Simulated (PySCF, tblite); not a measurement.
**C₄H₉GeNO₂: geometry, infrared bands and NMR shifts**

Aim: predict the infrared bands and NMR shifts of C₄H₉GeNO₂ (`C#[C][Ge@@H]([NH2])[O]COC`).

Computed with tblite 0.8.0 and PySCF 2.14.0, with density-fitted response routines of our own, on a single molecule in the gas phase. Atoms count from 0, in the outputs and in this text.

## Step 1: The molecule as given

17 atoms, charge 0, multiplicity 1; geometry from: force field or distance geometry start.

Bonds of the start (Å): C0–C1 1.19, C1–Ge2 1.91, Ge2–N3 1.87, Ge2–O4 1.79, O4–C5 1.40, C5–O6 1.42, O6–C7 1.42, C0–H8 1.06, Ge2–H9 1.55, N3–H10 1.05, N3–H11 1.06, C5–H12 1.12, C5–H13 1.12, C7–H14 1.11, C7–H15 1.11, C7–H16 1.11.

## Step 2: Optimising the geometry with GFN2-xTB

What the job is given:

```
{"job": {"kind": "relax", "xc": "GFN2-xTB", "basis": "xTB"}, "charge": 0, "multiplicity": 1}
C     -2.310700     2.594200    -0.012600
C     -2.038100     1.433800     0.058100
Ge    -1.572300    -0.409800     0.196000
N     -2.940700    -1.418500    -0.583300
O     -0.039900    -0.712700    -0.681400
C      1.017400    -0.266100     0.114600
O      2.230500    -0.484600    -0.581700
C      3.320800    -0.043500     0.213300
H     -2.565500     3.619500    -0.080400
H     -1.440700    -0.800800     1.690100
H     -3.800500    -1.265600    -0.002900
H     -2.678000    -2.430400    -0.440300
H      0.899000     0.826900     0.334500
H      1.034000    -0.840600     1.072100
H      3.373900    -0.607800     1.165800
H      3.248200     1.045600     0.422500
H      4.255500    -0.227600    -0.348000
```

Run with:

```console
> OMP_NUM_THREADS=1 python probes_run.py task.json out
```

One launch serves the whole session: the jobs run in the order shown.

What it wrote:

```text
step      E/eV     max force
  0    -708.66838    1.498
  1    -708.75238    2.421
  2    -708.76528    2.174
  3    -708.81919    0.302
  4    -708.82948    0.259
  5    -708.85320    0.436
  6    -708.86504    0.397
  7    -708.87893    0.406
  8    -708.88949    0.395
  9    -708.90437    0.350
 10    -708.91527    0.281
 11    -708.92186    0.193
 12    -708.92688    0.173
 13    -708.93266    0.244
 14    -708.93969    0.262
 15    -708.94665    0.178
 16    -708.95206    0.148
 17    -708.95664    0.168
 18    -708.96166    0.191
 19    -708.96759    0.195
 20    -708.97376    0.192
 21    -708.97966    0.177
 22    -708.98572    0.191
 23    -708.99216    0.242
 24    -708.99878    0.268
 25    -709.00534    0.193
 26    -709.01174    0.224
 27    -709.01839    0.233
 28    -709.02478    0.211
 29    -709.03232    0.509
 30    -709.03943    0.330
 31    -709.04769    0.146
 32    -709.04990    0.142
 33    -709.05307    0.121
 34    -709.05474    0.122
 35    -709.05676    0.101
 36    -709.05816    0.106
 37    -709.05931    0.095
 38    -709.06036    0.096
 39    -709.06165    0.082
 40    -709.06261    0.077
 41    -709.06306    0.060
 42    -709.06337    0.051
 43    -709.06389    0.053
 44    -709.06472    0.067
 45    -709.06561    0.053
 46    -709.06612    0.051
 47    -709.06638    0.044
 48    -709.06661    0.049
 49    -709.06702    0.057
 50    -709.06772    0.062
 51    -709.06870    0.073
 52    -709.06972    0.074
 53    -709.07052    0.069
 54    -709.07098    0.040
 55    -709.07136    0.054
 56    -709.07169    0.040
 57    -709.07208    0.036
 58    -709.07225    0.033
 59    -709.07246    0.038
 60    -709.07263    0.031
 61    -709.07281    0.026
 62    -709.07298    0.028
 63    -709.07316    0.036
 64    -709.07336    0.039
 65    -709.07365    0.048
 66    -709.07405    0.053
 67    -709.07453    0.053
 68    -709.07496    0.054
 69    -709.07532    0.066
 70    -709.07564    0.053
 71    -709.07593    0.061
 72    -709.07627    0.046
 73    -709.07655    0.034
 74    -709.07667    0.036
 75    -709.07683    0.029
 76    -709.07698    0.028
 77    -709.07710    0.024
 78    -709.07720    0.026
 79    -709.07730    0.029
 80    -709.07744    0.026
 81    -709.07760    0.041
 82    -709.07776    0.044
 83    -709.07788    0.035
 84    -709.07803    0.035
 85    -709.07822    0.049
 86    -709.07839    0.054
 87    -709.07859    0.039
 88    -709.07877    0.038
 89    -709.07896    0.037
 90    -709.07915    0.048
 91    -709.07935    0.057
 92    -709.07952    0.037
 93    -709.07967    0.031
 94    -709.07979    0.028
 95    -709.07986    0.021
 96    -709.07993    0.028
 97    -709.07999    0.019
 98    -709.08006    0.021
 99    -709.08016    0.034
100    -709.08034    0.049
101    -709.08062    0.056
102    -709.08094    0.050
103    -709.08121    0.045
104    -709.08142    0.048
105    -709.08162    0.067
106    -709.08181    0.118
107    -709.08215    0.055
108    -709.08212    0.308
109    -709.08274    0.090
110    -709.08292    0.036
111    -709.08316    0.076
112    -709.08335    0.085
113    -709.08358    0.052
114    -709.08368    0.039
115    -709.08378    0.036
116    -709.08394    0.063
117    -709.08428    0.077
118    -709.08458    0.056
119    -709.08493    0.050
120    -709.08516    0.125
121    -709.08573    0.084
122    -709.08655    0.079
123    -709.08721    0.350
124    -709.08932    0.100
125    -709.09240    0.107
126    -709.08738    0.467
127    -709.09353    0.272
128    -709.09319    0.165
129    -709.09338    0.247
130    -709.09314    0.200
131    -709.09369    0.292
132    -709.09408    0.309
133    -709.09573    0.425
134    -709.09964    0.536
135    -709.10552    0.682
136    -709.12175    0.771
137    -709.14012    0.396
138    -709.15207    0.477
139    -709.15469    0.701
140    -709.18628    0.368
141    -709.20109    0.679
142    -709.23527    0.449
143    -709.24828    0.415
144    -709.25600    0.414
145    -709.21755    1.147
146    -709.27238    0.265
147    -709.27787    0.390
148    -709.28491    0.183
149    -709.29284    0.217
150    -709.29554    0.110
151    -709.29727    0.145
152    -709.29931    0.174
153    -709.30009    0.120
154    -709.30099    0.084
155    -709.30273    0.139
156    -709.30463    0.165
157    -709.30674    0.111
158    -709.30847    0.090
159    -709.31007    0.109
160    -709.31162    0.154
161    -709.31378    0.136
162    -709.31875    0.196
163    -709.32349    0.231
164    -709.32793    0.219
165    -709.33116    0.163
166    -709.33398    0.148
167    -709.33656    0.322
168    -709.34009    0.309
169    -709.34437    0.186
170    -709.34795    0.088
171    -709.34970    0.108
172    -709.35165    0.095
173    -709.35281    0.112
174    -709.35346    0.118
175    -709.35441    0.116
176    -709.35535    0.074
177    -709.35620    0.073
178    -709.35703    0.101
179    -709.35841    0.132
180    -709.36069    0.144
181    -709.36361    0.170
182    -709.36721    0.175
183    -709.37155    0.165
184    -709.37327    0.253
185    -709.37655    0.164
186    -709.37837    0.149
187    -709.38113    0.163
188    -709.38350    0.158
189    -709.38739    0.131
190    -709.38958    0.120
191    -709.39049    0.127
192    -709.39150    0.124
193    -709.39243    0.087
194    -709.39340    0.082
195    -709.39440    0.075
196    -709.39509    0.077
197    -709.39577    0.094
198    -709.39650    0.084
199    -709.39728    0.090
200    -709.39795    0.063
201    -709.39852    0.061
202    -709.39901    0.073
203    -709.39955    0.080
204    -709.40005    0.071
205    -709.40049    0.052
206    -709.40076    0.030
207    -709.40090    0.030
208    -709.40098    0.021
209    -709.40105    0.030
210    -709.40114    0.031
211    -709.40131    0.048
212    -709.40158    0.049
213    -709.40188    0.037
214    -709.40214    0.047
215    -709.40232    0.033
216    -709.40246    0.054
217    -709.40262    0.030
218    -709.40276    0.040
219    -709.40283    0.016
220    -709.40288    0.016
221    -709.40294    0.018
222    -709.40297    0.020
223    -709.40300    0.017
224    -709.40303    0.013
225    -709.40305    0.012
226    -709.40306    0.008
```

Along the way: (not every step is listed)

| step | energy from step 0 (eV) | largest force (eV/Å) |
| --- | --- | --- |
| 0 | 0.0000 | 1.4983 |
| 1 | -0.0840 | 2.4207 |
| 2 | -0.0969 | 2.1735 |
| 3 | -0.1508 | 0.3025 |
| 4 | -0.1611 | 0.2593 |
| 5 | -0.1848 | 0.4361 |
| 6 | -0.1967 | 0.3971 |
| 7 | -0.2106 | 0.4056 |
| 8 | -0.2211 | 0.3951 |
| 29 | -0.3639 | 0.5085 |
| 50 | -0.3993 | 0.0617 |
| 71 | -0.4076 | 0.0610 |
| 92 | -0.4111 | 0.0369 |
| 113 | -0.4152 | 0.0520 |
| 134 | -0.4313 | 0.5363 |
| 155 | -0.6344 | 0.1388 |
| 176 | -0.6870 | 0.0736 |
| 197 | -0.7274 | 0.0941 |
| 218 | -0.7344 | 0.0395 |
| 221 | -0.7346 | 0.0179 |
| 222 | -0.7346 | 0.0200 |
| 223 | -0.7346 | 0.0165 |
| 224 | -0.7346 | 0.0125 |
| 225 | -0.7347 | 0.0118 |
| 226 | -0.7347 | 0.0082 |

Distances of close pairs at the start and the end, largest changes first:

| bond | before (Å) | after (Å) | change (Å) |
| --- | --- | --- | --- |
| Ge2–N3 | 1.870 | 1.809 | -0.061 |
| Ge2–H9 | 1.550 | 1.494 | -0.056 |
| N3–H11 | 1.055 | 1.011 | -0.044 |
| N3–H10 | 1.049 | 1.011 | -0.037 |
| O4–C5 | 1.397 | 1.363 | -0.034 |
| C7–H16 | 1.106 | 1.088 | -0.018 |
| O6–C7 | 1.420 | 1.403 | -0.016 |
| C7–H15 | 1.111 | 1.096 | -0.015 |

The final coordinates are the input of the step that follows.

## Step 3: Harmonic vibrations with GFN2-xTB

What the job is given:

```
{"job": {"kind": "ir", "xc": "GFN2-xTB", "basis": "xTB"}, "charge": 0, "multiplicity": 1}
C     -1.545636     2.576105    -0.503015
C     -1.649196     1.447087    -0.103892
Ge    -1.731993    -0.325013     0.595427
N     -1.808704    -1.510001    -0.768821
O     -0.414524    -0.595692     1.798505
C      0.876720    -0.351985     1.438147
O      0.944152    -0.281834     0.035362
C      2.213789     0.048685    -0.463016
H     -1.475007     3.562454    -0.866652
H     -2.886838    -0.551893     1.516352
H     -1.771399    -2.483068    -0.496185
H     -1.139718    -1.362605    -1.512613
H      1.236415     0.601585     1.871155
H      1.526877    -1.166804     1.808653
H      2.946030    -0.728725    -0.214810
H      2.558335     1.005950    -0.055220
H      2.113699     0.127784    -1.543056
```

What it wrote:

```text
mode    cm-1     km/mol
  1      44.8      0.32
  2      59.8      2.73
  3      93.9      5.53
  4     103.5      1.64
  5     118.4      0.20
  6     151.1      5.58
  7     171.7     41.12
  8     185.9     18.63
  9     210.2      6.60
 10     271.5     18.27
 11     287.8     11.28
 12     313.4     22.69
 13     450.4     59.28
 14     500.2     67.65
 15     541.6    161.83
 16     550.2     97.29
 17     619.9    108.52
 18     665.8     57.25
 19     673.1     17.17
 20     682.7     24.83
 21     693.0    168.87
 22     797.8    133.48
 23     984.7     81.73
 24    1094.9     22.65
 25    1108.4    113.09
 26    1136.2    116.98
 27    1140.7     47.60
 28    1180.6     65.86
 29    1223.9      7.86
 30    1353.9     31.30
 31    1402.4      0.14
 32    1463.1      5.00
 33    1478.9     28.76
 34    1484.6      6.42
 35    1514.3     10.29
 36    2033.1    306.65
 37    2190.1     20.07
 38    2763.0    108.15
 39    2818.1    117.14
 40    2909.4     45.82
 41    2929.2     48.02
 42    3033.9     12.06
 43    3339.1      0.05
 44    3412.6      2.21
 45    3439.0      0.56
```

Hardware: 1 thread of Arm Neoverse N1, shared host.

Which atoms move in the most intense modes:

| cm⁻¹ | km/mol | atoms |
| --- | --- | --- |
| 542 | 161.8 | N3 24 %, O4 23 %, H11 16 %, H10 10 % |
| 620 | 108.5 | H9 59 %, H11 11 % |
| 693 | 168.9 | H9 57 %, H10 13 % |
| 798 | 133.5 | H11 38 %, H10 30 %, H9 18 %, N3 12 % |
| 1108 | 113.1 | O6 55 %, C7 34 % |
| 1136 | 117.0 | C5 33 %, O4 27 %, H15 16 % |
| 2033 | 306.6 | H9 99 % |
| 2818 | 117.1 | H13 64 %, H12 32 % |

## Step 4: NMR shieldings: PBE0/pcSseg-1

Same as in step 3 but for these lines:

```diff
@@ -1,2 +1,2 @@
-{"job": {"kind": "ir", "xc": "GFN2-xTB", "basis": "xTB"}, "charge": 0, "multiplicity": 1}
+{"job": {"kind": "nmr", "xc": "PBE0", "basis": "pcSseg-1"}, "charge": 0, "multiplicity": 1}
 C     -1.545636     2.576105    -0.503015
```

Method: GIAO PBE0/pcSseg-1 NMR shielding, non-relativistic, gas phase.

What it wrote:

```text
coarse grid: 65864 points
cycle   1  E = -2438.8499110978  dE =  3.835e-01  |g| = 1.272e+00  |ddm| = 3.964e+00
cycle   2  E = -2438.6502181029  dE =  1.997e-01  |g| = 1.644e+00  |ddm| = 1.883e+00
cycle   3  E = -2439.0471758279  dE = -3.970e-01  |g| = 2.125e-01  |ddm| = 1.235e+00
cycle   4  E = -2439.0541821822  dE = -7.006e-03  |g| = 8.589e-02  |ddm| = 1.939e-01
cycle   5  E = -2439.0553312021  dE = -1.149e-03  |g| = 2.213e-02  |ddm| = 7.067e-02
cycle   6  E = -2439.0554249375  dE = -9.374e-05  |g| = 7.314e-03  |ddm| = 1.895e-02
cycle   7  E = -2439.0554339744  dE = -9.037e-06  |g| = 3.303e-03  |ddm| = 6.186e-03
cycle   8  E = -2439.0554365372  dE = -2.563e-06  |g| = 7.578e-04  |ddm| = 2.477e-03
final grid: 139632 points
cycle   9  E = -2439.0554144375  dE =  3.518e-07  |g| = 1.491e-03  |ddm| = 2.088e-03
cycle  10  E = -2439.0554123744  dE =  2.063e-06  |g| = 3.262e-03  |ddm| = 3.046e-03
cycle  11  E = -2439.0554149512  dE = -2.577e-06  |g| = 2.246e-04  |ddm| = 2.097e-03
cycle  12  E = -2439.0554149601  dE = -8.827e-09  |g| = 2.391e-05  |ddm| = 1.501e-04
cycle  13  E = -2439.0554149602  dE = -1.182e-10  |g| = 8.056e-06  |ddm| = 2.402e-05
converged SCF energy = -2439.0554149602

GIAO shielding tensors (ppm)
atom      isotropic    diamagn.    paramagn.     s11        s22        s33       span
  0 C       87.665     261.349    -173.684      4.133      5.832    253.031    248.898
  1 C       98.358     268.977    -170.619     -0.660      3.200    292.535    293.195
  2 Ge    1371.320    2753.402   -1382.083   1238.160   1407.724   1468.075    229.914
  3 N      228.335     322.100     -93.765    214.135    218.088    252.781     38.646
  4 O      233.111     402.930    -169.819    173.143    205.341    320.851    147.708
  5 C       86.831     241.384    -154.553     61.898     81.983    116.612     54.714
  6 O      274.661     406.381    -131.720    205.682    290.249    328.053    122.371
  7 C      132.240     243.786    -111.546    101.267    109.784    185.669     84.402
  8 H       29.917      34.020      -4.103     24.478     24.839     40.434     15.956
  9 H       26.950      26.330       0.619     20.126     21.256     39.467     19.341
 10 H       30.865      31.297      -0.432     24.211     26.150     42.235     18.024
 11 H       30.835      34.802      -3.966     23.783     27.979     40.743     16.960
 12 H       26.503      30.902      -4.400     22.805     26.024     30.679      7.874
 13 H       26.409      29.542      -3.133     22.246     25.796     31.184      8.938
 14 H       28.389      29.077      -0.687     24.078     25.781     35.310     11.232
 15 H       28.382      30.254      -1.872     24.198     26.365     34.585     10.387
 16 H       27.902      30.865      -2.963     23.846     25.679     34.181     10.335
```

Run time: 74 s. Hardware: 1 thread of Arm Neoverse N1, shared host; peak memory 0.86 GiB.

Shifts follow as δ = σ(reference) − σ, with reference shieldings (ppm) from runs at the same level and on the same kind of geometry: 1H TMS 31.72, 13C TMS 186.9, 15N NH3 267.7, 17O H2O 336.1, 73Ge GeMe4 1331. The references are single molecules in the gas phase, so shifts against H2O, NH3, PH3, H3PO4 or CFCl3 are not on the usual liquid scales and can be off by tens of ppm. Atoms listed in one row are averaged.

| atoms | environment | σ (ppm) | δ (ppm) |
| --- | --- | --- | --- |
| C5 | sp3 carbon bearing two oxygens | 86.8 | 100.1 |
| C0 | terminal alkyne carbon | 87.7 | 99.3 |
| C1 | alkyne carbon | 98.4 | 88.6 |
| C7 | methyl carbon bonded to O | 132.2 | 54.7 |
| H13 | hydrogen on an sp3 carbon bearing two oxygens | 26.41 | 5.31 |
| H12 | hydrogen on an sp3 carbon bearing two oxygens | 26.50 | 5.21 |
| H9 | hydrogen on a germanium bonded to C, N, O | 26.95 | 4.77 |
| H14, H15, H16 | hydrogen on a methyl carbon bonded to O | 28.22 | 3.49 |
| H8 | hydrogen on a terminal alkyne carbon | 29.92 | 1.80 |
| H10, H11 | hydrogen on a nitrogen bonded to Ge | 30.85 | 0.87 |
| Ge2 | germanium bonded to C, N, O, H | 1371 | -40 |
| N3 | nitrogen bonded to Ge, 2 H | 228.3 | 39.4 |
| O4 | oxygen bonded to C, Ge | 233.1 | 103.0 |
| O6 | ether oxygen | 274.7 | 61.4 |

The run also stored atomic charges by several schemes (e):

| atoms | Mulliken | IAO | Hirshfeld | ESP fit |
| --- | --- | --- | --- | --- |
| C0 | -0.30 | -0.19 | -0.09 | -0.25 |
| C1 | -0.18 | -0.31 | -0.15 | -0.28 |
| Ge2 | 1.16 | 1.10 | 0.48 | 0.96 |
| N3 | -0.66 | -0.80 | -0.32 | -1.03 |
| O4 | -0.71 | -0.61 | -0.26 | -0.58 |
| C5 | 0.36 | 0.16 | 0.06 | 0.28 |
| O6 | -0.57 | -0.40 | -0.13 | -0.19 |
| C7 | -0.02 | -0.21 | -0.04 | -0.37 |

Mayer bond orders: C0–C1 2.69, C1–Ge2 0.78, Ge2–N3 1.01, Ge2–O4 0.76, O4–C5 0.99, C5–O6 0.89, O6–C7 0.92.

## Step 5: Results

| quantity | value |
| --- | --- |
| strongest single infrared mode (GFN2-xTB) | 2033 cm⁻¹, 307 km/mol |
| zero-point energy (GFN2-xTB) | 76.7 kcal/mol |
| 13C shifts against TMS (PBE0/pcSseg-1) | 100.1, 99.3, 88.6, 54.7 ppm |
| 1H shifts against TMS (PBE0/pcSseg-1, means over atoms taken as alike) | 5.31, 5.21, 4.77, 3.49, 1.80, 0.87 ppm |
| 73Ge shifts against GeMe4 (PBE0/pcSseg-1) | -40 ppm |
| 15N shifts against NH3 (PBE0/pcSseg-1) | 39.4 ppm |
| 17O shifts against H2O (PBE0/pcSseg-1) | 103.0, 61.4 ppm |

**Reading.** The optimisation took 226 steps and gained 0.735 eV; among the close pairs (by a distance rule), Ge2–N3 changed most, from 1.870 to 1.809 Å. No mode is imaginary among the 45: a minimum at this level. The strongest single mode, at 2033 cm⁻¹, moves mainly H9. Unscaled tight-binding wavenumbers are off by several per cent, some by more. Its intensities can rank the bands wrongly. At PBE0/pcSseg-1: The largest span, 293 ppm, is at C1, where the paramagnetic term is -171 ppm. Spin-orbit coupling is left out, which matters for shieldings and couplings at and beside the heavy atoms.
